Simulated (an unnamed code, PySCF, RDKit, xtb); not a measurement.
**Which structure has the formula SiHTeO2F?**

Task: start from the formula SiHTeO2F, draw up candidate structures, narrow them down in stages, and characterise the one that lies lowest at 200 K.

Plan: many cheap relaxations first (GFN2-xTB), then density-functional screening, relaxation at PBE0-D3(BJ)/def2-SVP, vibrations and a final energy. The numbers are computed, not measured.

6 further runs of the same task are left out: 6 set aside as unsound or not needed.

## 1. Drawing up candidates

All bonding patterns within simple valence rules are listed by program: one Lewis structure each, at most two rings and one unusual centre or charged pair. O–O, O–halogen and N–halogen bonds and N–N–N chains are not drawn. That gives 42 candidates.

c046 O=[Te](F)O[SiH] (triplet); c076 O=[Si](F)O[TeH]; c087 F[Si@]12O[Te@H]1O2; c096 O=[Te@]1(F)=[SiH]O1; c120 O=[TeH]O[Si]F (triplet); c146 F[TeH]1O[Si]O1 (triplet); c153 O=[Te](F)O[SiH]; c167 O=[Si](O)[Te]F; c170 F[TeH]1O[Si]O1; c190 O[Te]O[Si]F; c207 O=[Si]1O[Te@@H]1F; c225 O=[TeH]O[Si]F; c243 O=[Te+][Si@H-](=O)F; c272 O[Si]O[Te]F (triplet); c288 O=[Te]=[Si](O)F; c303 F[Te@]12O[Si@H]1O2; c381 O=[Si](F)[Te]O; c414 O=[Si]=[Te@H](=O)F; c451 F[SiH]1O[Te]O1; c452 F[Si-]1O[Te][OH+]1; c475 O=[Te](O)#[Si]F; c494 O=[SiH]O[Te]F; c543 F[Te@]12O[Si@@H]1O2; c550 O[Si@]1(F)O[Te]1; c663 O[Te]O[Si]F (triplet); c684 O=[Si]=[Te](O)F; c691 O/[Si](F)=[O+]/[Te-]; c717 O/[Si](F)=[O+]\[Te-]; c736 F[Si@]12O[Te@@H]1O2; c740 O=[TeH][Si](=O)F; c753 O=[Si-][OH+][Te]F; c756 O[Si]1=[Te](F)O1; c786 O=[Te](=O)=[SiH]F; c811 O=[Te]1O[Si@@H]1F; c817 O=[Si@@H-]1O[Te+]1F; c871 O=[Te@@H]1=[Si](F)O1; c878 O=[Si-](=O)[TeH+]F; c926 O[Si]O[Te]F; c937 O[Te]1=[Si](F)O1; c945 O=[Si@-]1(F)O[TeH+]1; and 2 more.

Candidates are built by distance geometry, with a force field where one applies, in up to four conformers (letters a to d). 11 starts with atoms placed at random are added, to find patterns that the rules miss.

## 2. First filter: tight binding

All 77 starts are relaxed the same way. One of them, c303a (enumerated, embedded by distance geometry and UFF), in full:

start.xyz

```xyz
6
c303a
F     -0.191423     0.372663     0.802980
O     -2.630562     1.925060     0.637573
O     -0.334940     3.060477     1.841749
Si    -1.489378     3.201696     0.558181
Te    -1.326026     1.289560     2.142634
H     -0.691279     2.998082    -0.675786
```

The run is started by

```bash
xtb start.xyz --gfn 2 --opt
```

The log of the run, cut to the lines that bear on the results:

```text
* xtb version 6.7.1
[...]
          :  # basis functions                  33          :
[...]
          :  # electrons                        30          :
[...]
          :  Hamiltonian                  GFN2-xTB          :
[...]
          :  net charge                          0          :
          :  unpaired electrons                  0          :
[...]
   *** convergence criteria satisfied after 31 iterations ***
[...]
   *** GEOMETRY OPTIMIZATION CONVERGED AFTER 13 ITERATIONS ***
[...]
   *** convergence criteria satisfied after 3 iterations ***
[...]
         ::                     SUMMARY                     ::
         :::::::::::::::::::::::::::::::::::::::::::::::::::::
         :: total energy             -18.234526442547 Eh    ::
         :: gradient norm              0.000444882155 Eh/a0 ::
         :: HOMO-LUMO gap              2.326458096955 eV    ::
         ::.................................................::
         :: SCC energy               -18.261506401611 Eh    ::
         :: -> isotropic ES            0.086806483806 Eh    ::
         :: -> anisotropic ES         -0.031432223742 Eh    ::
         :: -> anisotropic XC         -0.034597897261 Eh    ::
         :: -> dispersion             -0.004986971929 Eh    ::
         :: repulsion energy           0.026979959063 Eh    ::
         :: add. restraining           0.000000000000 Eh    ::
         :: total charge              -0.000000000000 e     ::
         :::::::::::::::::::::::::::::::::::::::::::::::::::::
[...]
        15        2.0000           -0.3787265             -10.3057 (HOMO)
        16                         -0.2932307              -7.9792 (LUMO)
[...]
     #   Z          covCN         q      C6AA      α(0)
     1   9          0.716    -0.212    11.367     3.981
     2   8          1.506    -0.391    20.786     6.148
     3   8          1.488    -0.391    20.821     6.152
     4  14          3.122     0.558   151.939    26.448
     5  52          3.110     0.397   391.132    36.552
     6   1          0.915     0.038     2.471     2.459
[...]
     #   Z sym  total        # sym  WBO       # sym  WBO       # sym  WBO
 ---------------------------------------------------------------------------
     1   9      1.271 --     5      1.079
     2   8      2.265 --     5      1.590     4      0.471
     3   8      2.259 --     5      1.618     4      0.437
     4  14      2.018 --     6      0.937     2      0.471     3      0.437
                             5      0.146
     5  52      4.445 --     3      1.618     2      1.590     1      1.079
                             4      0.146
     6   1      0.999 --     4      0.937
 ---------------------------------------------------------------------------
[...]
molecular dipole:
                 x           y           z       tot (Debye)
 q only:       -0.626       1.458      -0.239
   full:       -0.343      -0.486       1.045       3.057
molecular quadrupole (traceless):
[...]
          | TOTAL ENERGY              -18.234526442547 Eh   |
          | GRADIENT NORM               0.000444882155 Eh/α |
          | HOMO-LUMO GAP               2.326458096955 eV   |
           -------------------------------------------------
[...]
```

## 3. Distinct minima at GFN2-xTB

77 of the 77 relaxations converged; 20 ended on a minimum already found. 57 distinct structures remain, the lowest 22 here:

| label | start | SMILES after | spin | energy (kcal/mol) | note |
| --- | --- | --- | --- | --- | --- |
| c076c | drawn | O=[Si](F)O[TeH] | singlet | 0.0 |  |
| c076b | drawn and random | O=[Si](F)O[TeH] | singlet | 1.0 |  |
| c076a | drawn | O=[Si](F)O[TeH] | singlet | 2.0 |  |
| c167a | drawn | O=[Si](O)[Te]F | singlet | 8.7 |  |
| c167b | drawn | O=[Si](O)[Te]F | singlet | 10.2 |  |
| c451a | drawn | [F][SiH]12[O][Te]1[O]2 ‡ | singlet | 10.5 |  |
| c753b | drawn | O=[Si](O)[Te]F | singlet | 10.7 | bonds changed |
| c431 | random | O=[SiH]O[Te]F | singlet | 13.7 |  |
| c494b | drawn | O=[SiH]O[Te]F | singlet | 14.1 |  |
| c817a | drawn | O=[SiH]O[Te]F | singlet | 14.2 | bonds changed |
| c462 | random | O=[Si](O)[Te]F | singlet | 14.3 |  |
| c550a | drawn and random | O[Si@]1(F)O[Te]1 | singlet | 15.1 |  |
| c494a | drawn | O=[SiH]O[Te]F | singlet | 17.2 |  |
| c878a | drawn | F[TeH].O=[Si]=O | singlet | 17.8 | loosely bound |
| c207a | drawn | [O][Si]([O])[TeH][F] ‡ | singlet | 18.3 | bonds changed |
| c381a | drawn | O=[Si](F)[Te]O | singlet | 19.0 |  |
| c270 | random | O=[Si](F)[Te]O | singlet | 19.5 |  |
| c717a | drawn | [O][Si]([OH])[F].[Te] ‡ | singlet | 29.9 | loosely bound |
| c691a | drawn | [OH][Si]([F])[O][Te] ‡ | singlet | 30.4 |  |
| c740a | drawn | O=[TeH][Si](=O)F | singlet | 35.3 |  |
| c926a | drawn and random | [OH][Si]1[O][Te]1[F] ‡ | singlet | 35.9 |  |
| c926b | drawn | [OH][Si]1[O][Te]1[F] ‡ | singlet | 38.9 |  |

‡ marks the bonded skeleton alone, with all bonds drawn single: no Lewis structure was assigned that passes a check against the bond lengths.

GFN2-xTB has no spin polarisation, so it can't rank spin states and is rough for open shells.

## 4. Single points on the low minima

A choice of the minima (the low ones first, few conformers of a pattern, up to a cap) and the lowest that fell apart get a single point at r2SCAN-D4/def2-SVP on the tight-binding geometry, and one at HF/STO-3G for comparison. The lowest singlets are also tried as triplets at the same geometry (label ending in t). Within 40 kcal/mol but not screened, among others: c076a, c753b, c817a, c462, c494a, c926b. The first, c076c:

input.yaml

```yaml
crystal:
  periodic: [false, false, false]
  atoms:
    - {symbol: F, position_ang: [-1.596045, -2.788150, -0.800162]}
    - {symbol: O, position_ang: [-2.323709, -0.179689, -0.216570]}
    - {symbol: O, position_ang: [-0.875578, -1.982761, 1.390282]}
    - {symbol: Si, position_ang: [-1.670486, -1.489538, 0.102808]}
    - {symbol: Te, position_ang: [-0.507247, -0.911879, 3.047115]}
    - {symbol: H, position_ang: [0.261040, -2.244784, 3.608285]}
basis:
  gaussian: {orbitals: def2-SVP}
scf: {lower_state_search: "off"}
hamiltonian: {xc: {name: r2SCAN}, dispersion: d4}
```

The run is started by

```bash
dft run input.yaml --threads 1 --pin off --max-ram 2610MiB --events-out events.jsonl --progress --plain --runs-dir runs
```

The log of the run, cut to the lines that bear on the results:

```text
Warning: RAYON_NUM_THREADS=1 ignored (pool sized by the plan → 1); use --threads N
Functional definition: r2SCAN
  name "r2SCAN"
[...]
1008 factors; their error is unknown
[...]
mean field -21990.80591584 eV, -808.1472115035 hartree, gradient 9.2e-6 eV, S^2 0.000000; 0 other end points of the search recorded, 0 dependent functions left out
reference -21990.80592418 eV, -808.1472118101 hartree; 32, 32 occupied and 59, 59 virtual orbitals, 1008 factors
Total energy: -21990.84626827 eV, -808.1486944279 hartree
Checks for a lower state left out: stability, starts, cluster_reference, orbital_swaps, neighbouring_geometries, increment
```

Run time: 2.5 s. Hardware: 1 thread of Arm Neoverse V2, shared host.

Relative energies in kcal/mol, each column from its lowest structure that stays in one piece:

```
 label                    SMILES     spin  GFN2-xTB  HF/STO-3G  r2SCAN-D4/def2-SVP
 c550a          O[Si@]1(F)O[Te]1  singlet      15.1        9.5                 0.0
 c451a  [F][SiH]12[O][Te]1[O]2 ‡  singlet      10.5        0.0                16.5
c550at          O[Si@]1(F)O[Te]1  triplet         –          –                21.1
 c076b           O=[Si](F)O[TeH]  singlet       1.0       53.4                27.3
 c076c           O=[Si](F)O[TeH]  singlet       0.0       51.2                27.5
c451at  [F][SiH]12[O][Te]1[O]2 ‡  triplet         –          –                33.0
  c270            O=[Si](F)[Te]O  singlet      19.5       46.4                34.9
 c381a            O=[Si](F)[Te]O  singlet      19.0       46.7                34.9
 c167a            O=[Si](O)[Te]F  singlet       8.7       55.3                37.0
 c167b            O=[Si](O)[Te]F  singlet      10.2       53.5                38.9
 c691a    [OH][Si]([F])[O][Te] ‡  singlet      30.4       53.6                39.6
 c717a   [O][Si]([OH])[F].[Te] ‡  singlet      29.9       59.1                42.1
 c926a    [OH][Si]1[O][Te]1[F] ‡  singlet      35.9       44.1                59.5
  c431             O=[SiH]O[Te]F  singlet      13.7       84.7                68.5
 c494b             O=[SiH]O[Te]F  singlet      14.1       84.9                68.6
c076bt           O=[Si](F)O[TeH]  triplet         –          –                69.3
 c207a    [O][Si]([O])[TeH][F] ‡  singlet      18.3      150.0                81.5
 c878a           F[TeH].O=[Si]=O  singlet      17.8      143.2                89.6
 c740a          O=[TeH][Si](=O)F  singlet      35.3      155.9                90.6
 c146a           F[TeH].O=[Si]=O  triplet      64.8      172.8               117.9
```

‡ marks the bonded skeleton alone, with all bonds drawn single: no Lewis structure was assigned that passes a check against the bond lengths.

Measured from c550a, GFN2-xTB misplaces c878a by 87 kcal/mol against r2SCAN-D4/def2-SVP, so minima dropped on its energies alone could hide the lowest isomer.

## 5. A second chance for lost patterns

Some ordinary bonding patterns rearranged or fell apart under GFN2-xTB. Their starts are relaxed at r2SCAN-D4/def2-SVP instead (label ending in r). The first, c207ar:

input.yaml

```yaml
crystal:
  periodic: [false, false, false]
  atoms:
    - {symbol: F, position_ang: [-0.601396, 1.806201, 2.708789]}
    - {symbol: O, position_ang: [-3.861250, 2.074692, 0.351290]}
    - {symbol: O, position_ang: [-0.644004, 1.403906, -0.183604]}
    - {symbol: Si, position_ang: [-2.285433, 2.100071, 0.370782]}
    - {symbol: Te, position_ang: [-0.471366, 3.027255, 1.137236]}
    - {symbol: H, position_ang: [1.130202, 2.356533, 0.871857]}
basis:
  gaussian:
    orbitals: def2-SVP
hamiltonian:
  xc: r2scan
  dispersion: d4
scf:
  lower_state_search: "off"
relax:
  f_tol: 0.01
```

The run is started by

```bash
dft run input.yaml --threads 1 --pin off --max-ram 2610MiB --events-out events.jsonl --progress --plain --runs-dir runs
```

The log of the run, cut to the lines that bear on the results:

```text
Warning: RAYON_NUM_THREADS=1 ignored (pool sized by the plan → 1); use --threads N
[...]
[... 2 set-up lines as earlier in the session ...]
[...]
1008 factors; their error is unknown
[...]
mean field -21985.26930679 eV, -807.9437448738 hartree, gradient 1.5e-6 eV, S^2 0.000000; 0 other end points of the search recorded, 0 dependent functions left out
[...]
reference -21985.26931509 eV, -807.9437451788 hartree; 32, 32 occupied and 59, 59 virtual orbitals, 1008 factors
relax step   1: F+E_penalty+E_count = -21985.31101944 eV  Δ(F+E_penalty+E_count) = +0.000e0 eV  max|allowed force component| = 6.786e0 eV/Å  Δτ_max = 0.0000 Å  (22 SCF iters, accepted)
[...]
relax step   5: F+E_penalty+E_count = -21988.11155011 eV  Δ(F+E_penalty+E_count) = -3.840e-1 eV  max|allowed force component| = 7.537e-1 eV/Å  Δτ_max = 0.1951 Å  (28 SCF iters, accepted)
[...]
relax step  17: F+E_penalty+E_count = -21989.02936615 eV  Δ(F+E_penalty+E_count) = -4.888e-6 eV  max|allowed force component| = 7.568e-3 eV/Å  Δτ_max = 0.0006 Å  (15 SCF iters, accepted)
Total energy: -21989.02937419 eV, -808.0819248022 hartree
Atom 0 at     0.006421     2.575390     3.325288 Å, force     0.000140     0.000147     0.001106 eV/Å
Atom 1 at    -3.649108     1.426549     0.269351 Å, force    -0.000811    -0.001325     0.002949 eV/Å
Atom 2 at    -1.074669     2.509443    -0.875029 Å, force    -0.000938    -0.000226     0.005211 eV/Å
Atom 3 at    -2.252346     2.005765     0.045735 Å, force     0.002067     0.001414    -0.007568 eV/Å
Atom 4 at    -0.246556     2.862327     1.392001 Å, force     0.000809     0.000463    -0.001408 eV/Å
Atom 5 at     0.483011     1.389185     1.099003 Å, force    -0.001269    -0.000472    -0.000291 eV/Å
Dipole moment:     0.578174     0.248355    -0.003087 e Å
Checks for a lower state left out: stability, starts, cluster_reference, orbital_swaps, neighbouring_geometries, increment
```

It took 62 s on 1 thread of Arm Neoverse V2, shared host.

Energies at r2SCAN-D4/def2-SVP after that relaxation, from the lowest structure of the screen (which was not relaxed at this level):

| label | SMILES | spin | energy (kcal/mol) |
| --- | --- | --- | --- |
| c207ar | [O][Si]([O])[TeH][F] ‡ | singlet | 69.4 |
| c786ar | [O][Te]([O])[SiH][F] ‡ | singlet | 139.8 |
| c991ar | O[Si]O[Te]F | singlet | 48.8 |

‡ marks the bonded skeleton alone, with all bonds drawn single: no Lewis structure was assigned that passes a check against the bond lengths.

## 6. Third filter: density-functional geometries

3 candidates are relaxed at PBE0-D3(BJ)/def2-SVP (chosen among the lowest in one piece, with other spins of them). The first, c550a:

input.yaml

```yaml
crystal:
  periodic: [false, false, false]
  atoms:
    - {symbol: F, position_ang: [-2.548940, 3.016263, 1.878775]}
    - {symbol: O, position_ang: [-2.005076, 1.195635, 0.217131]}
    - {symbol: O, position_ang: [-0.222691, 3.327055, 0.487267]}
    - {symbol: Si, position_ang: [-1.352862, 2.393257, 1.050694]}
    - {symbol: Te, position_ang: [0.892626, 2.321861, 2.099225]}
    - {symbol: H, position_ang: [-1.513778, 0.766436, -0.479012]}
basis:
  gaussian: {orbitals: def2-SVP}
magnetization: {spin_polarized: false, initial_magnetization: 0}
hamiltonian: {xc: pbe0, dispersion: d3bj}
scf: {lower_state_search: "off"}
relax: {f_tol: 0.003}
```

The run is started by

```bash
dft run input.yaml --threads 1 --pin off --max-ram 2610MiB --events-out events.jsonl --progress --plain --runs-dir runs
```

The log of the run, cut to the lines that bear on the results:

```text
Warning: RAYON_NUM_THREADS=1 ignored (pool sized by the plan → 1); use --threads N
[...]
Functional definition: PBE0
  name "PBE0"
[...]
1013 factors; integrals over basis functions are off by at most 3.3e-4 eV
[...]
mean field -21982.94352632 eV, -807.8582740181 hartree, gradient 3.2e-6 eV, S^2 0.000000; 0 other end points of the search recorded, 0 dependent functions left out
[...]
reference -21982.94354834 eV, -807.8582748273 hartree; 32, 32 occupied and 59, 59 virtual orbitals, 1013 factors
relax step   1: F+E_penalty+E_count = -21983.07808354 eV  Δ(F+E_penalty+E_count) = +0.000e0 eV  max|allowed force component| = 1.424e0 eV/Å  Δτ_max = 0.0000 Å  (17 SCF iters, accepted)
[...]
relax step   3: F+E_penalty+E_count = -21983.18146505 eV  Δ(F+E_penalty+E_count) = -3.514e-2 eV  max|allowed force component| = 1.009e-1 eV/Å  Δτ_max = 0.0300 Å  (22 SCF iters, accepted)
[...]
relax step  11: F+E_penalty+E_count = -21983.18776909 eV  Δ(F+E_penalty+E_count) = -2.858e-6 eV  max|allowed force component| = 8.119e-4 eV/Å  Δτ_max = 0.0004 Å  (15 SCF iters, accepted)
Total energy: -21983.18779073 eV, -807.8672505693 hartree
Atom 0 at    -2.568336     3.028024     1.893241 Å, force     0.000452     0.000032     0.000222 eV/Å
Atom 1 at    -2.041621     1.221824     0.166431 Å, force    -0.000712    -0.000401    -0.000261 eV/Å
Atom 2 at    -0.206901     3.366945     0.483697 Å, force     0.000812    -0.000452     0.000506 eV/Å
Atom 3 at    -1.351643     2.377080     1.085588 Å, force    -0.000743     0.000465     0.000419 eV/Å
Atom 4 at     0.868017     2.289023     2.045181 Å, force    -0.000369     0.000581    -0.000538 eV/Å
Atom 5 at    -1.450236     0.737612    -0.420057 Å, force     0.000561    -0.000226    -0.000348 eV/Å
Dipole moment:     0.221797    -0.510781    -0.038247 e Å
Checks for a lower state left out: stability, starts, cluster_reference, orbital_swaps, neighbouring_geometries, increment
```

It took 36 s on 1 thread of Arm Neoverse V2, shared host.

Energy change by step (eV): 0.0000, -0.0682, -0.1034, -0.1059, -0.1068, -0.1093, -0.1096, -0.1091, -0.1097, -0.1097, -0.1097.

After the run. Bond lengths: F1–Si4 1.599 Å, O2–Si4 1.630 Å, O3–Si4 1.629 Å, O3–Te5 2.181 Å, Si4–Te5 2.420 Å, O2–H6 0.963 Å. Angles: F1–Si4–O2 104.6°, F1–Si4–O3 118.3°, F1–Si4–Te5 120.8°, O2–Si4–O3 121.3°, O2–Si4–Te5 125.9°, O3–Si4–Te5 61.6°, Si4–O3–Te5 77.4°, O3–Te5–Si4 41.1°, Si4–O2–H6 116.1°.

## 7. After refinement

```csv
label,spin,r2SCAN-D4/def2-SVP (kcal/mol),"PBE0-D3(BJ)/def2-SVP, relaxed (kcal/mol)",time,note
c550a,singlet,0.0,0.0,36 s,
c550at,triplet,21.1,12.8,86 s,rearranged to [O][Si]([OH])([F])[Te] ‡
c451a,singlet,16.5,15.8,23 s,rearranged to [F][SiH]1[O][Te][O]1 ‡
```

‡ marks the bonded skeleton alone, with all bonds drawn single: no Lewis structure was assigned that passes a check against the bond lengths.

c550a: Bond lengths: F1–Si4 1.599 Å, O2–Si4 1.630 Å, O3–Si4 1.629 Å, O3–Te5 2.181 Å, Si4–Te5 2.420 Å, O2–H6 0.963 Å. Angles: F1–Si4–O2 104.6°, F1–Si4–O3 118.3°, F1–Si4–Te5 120.8°, O2–Si4–O3 121.3°, O2–Si4–Te5 125.9°, O3–Si4–Te5 61.6°, Si4–O3–Te5 77.4°, O3–Te5–Si4 41.1°, Si4–O2–H6 116.1°.

c550at: Bond lengths: F1–Si4 1.606 Å, O2–Si4 1.637 Å, O3–Si4 1.584 Å, Si4–Te5 2.516 Å, O2–H6 0.963 Å. Angles: F1–Si4–O2 104.1°, F1–Si4–O3 121.3°, F1–Si4–Te5 109.8°, O2–Si4–O3 122.8°, O2–Si4–Te5 118.2°, O3–Si4–Te5 78.8°, Si4–O2–H6 115.4°.

c451a: Bond lengths: F1–Si4 1.610 Å, O2–Si4 1.676 Å, O3–Si4 1.676 Å, O2–Te5 2.033 Å, O3–Te5 2.033 Å, Si4–H6 1.473 Å. Angles: F1–Si4–O2 111.5°, F1–Si4–O3 111.5°, O2–Si4–O3 96.6°, Si4–O2–Te5 93.7°, Si4–O3–Te5 93.7°, O2–Te5–O3 76.0°, F1–Si4–H6 106.7°, O2–Si4–H6 115.3°, O3–Si4–H6 115.3°.

## 8. Are they minima? Harmonic frequencies

The lowest few in one piece go on as finalists. Harmonic vibrations at PBE0-D3(BJ)/def2-SVP test each finalist and give the zero-point energy and the thermal terms. The first, c550a:

input.yaml

```yaml
crystal:
  periodic: [false, false, false]
  atoms:
    - {symbol: F, position_ang: [-2.568336, 3.028024, 1.893241]}
    - {symbol: O, position_ang: [-2.041621, 1.221824, 0.166431]}
    - {symbol: O, position_ang: [-0.206901, 3.366945, 0.483697]}
    - {symbol: Si, position_ang: [-1.351643, 2.377080, 1.085588]}
    - {symbol: Te, position_ang: [0.868017, 2.289023, 2.045181]}
    - {symbol: H, position_ang: [-1.450236, 0.737612, -0.420057]}
basis:
  gaussian: {orbitals: def2-SVP}
hamiltonian: {xc: {name: PBE0}, dispersion: d3bj}
scf: {lower_state_search: off}
phonons: {}
```

The run is started by

```bash
dft run input.yaml --threads 1 --pin off --max-ram 2610MiB --events-out events.jsonl --progress --plain --runs-dir runs
```

The log of the run, cut to the lines that bear on the results:

```text
Warning: RAYON_NUM_THREADS=1 ignored (pool sized by the plan → 1); use --threads N
[... 2 set-up lines as earlier in the session ...]
[...]
1014 factors; integrals over basis functions are off by at most 3.7e-4 eV
[...]
mean field -21983.05263255 eV, -807.8622835978 hartree, gradient 3.8e-6 eV, S^2 0.000000; 0 other end points of the search recorded, 0 dependent functions left out
[...]
reference -21983.05265415 eV, -807.8622843916 hartree; 32, 32 occupied and 59, 59 virtual orbitals, 1014 factors
[...]
1014 factors; integrals over basis functions are off by at most 3.7e-4 eV
mean field -21983.05254493 eV, -807.8622803780 hartree, gradient 1.1e-6 eV, S^2 0.000000; 0 other end points of the search recorded, 0 dependent functions left out
[...]
reference -21983.05256653 eV, -807.8622811718 hartree; 32, 32 occupied and 59, 59 virtual orbitals, 1014 factors
[...]
reference -21983.05260118 eV, -807.8622824450 hartree; 32, 32 occupied and 59, 59 virtual orbitals, 1014 factors
Total energy: -21983.18779113 eV, -807.8672505843 hartree
Atom 0 at    -2.568336     3.028024     1.893241 Å, force     0.000490    -0.000027     0.000218 eV/Å
Atom 1 at    -2.041621     1.221824     0.166431 Å, force    -0.000700    -0.000431    -0.000265 eV/Å
Atom 2 at    -0.206901     3.366945     0.483697 Å, force     0.000843    -0.000461     0.000464 eV/Å
Atom 3 at    -1.351643     2.377080     1.085588 Å, force    -0.000836     0.000566     0.000437 eV/Å
Atom 4 at     0.868017     2.289023     2.045181 Å, force    -0.000357     0.000564    -0.000512 eV/Å
Atom 5 at    -1.450236     0.737612    -0.420057 Å, force     0.000560    -0.000211    -0.000342 eV/Å
Dipole moment:     0.221796    -0.510780    -0.038248 e Å
Vibrations: 123.88 218.16 259.10 303.47 349.22 382.50 500.26 786.71 813.55 1005.93 1053.56 3919.17 cm⁻¹, zero-point energy 0.602285 eV
Checks for a lower state left out: stability, starts, cluster_reference, orbital_swaps, neighbouring_geometries, increment
```

It took 92 s on 1 thread of Arm Neoverse V2, shared host.

(Continued in part 2 of 2.)
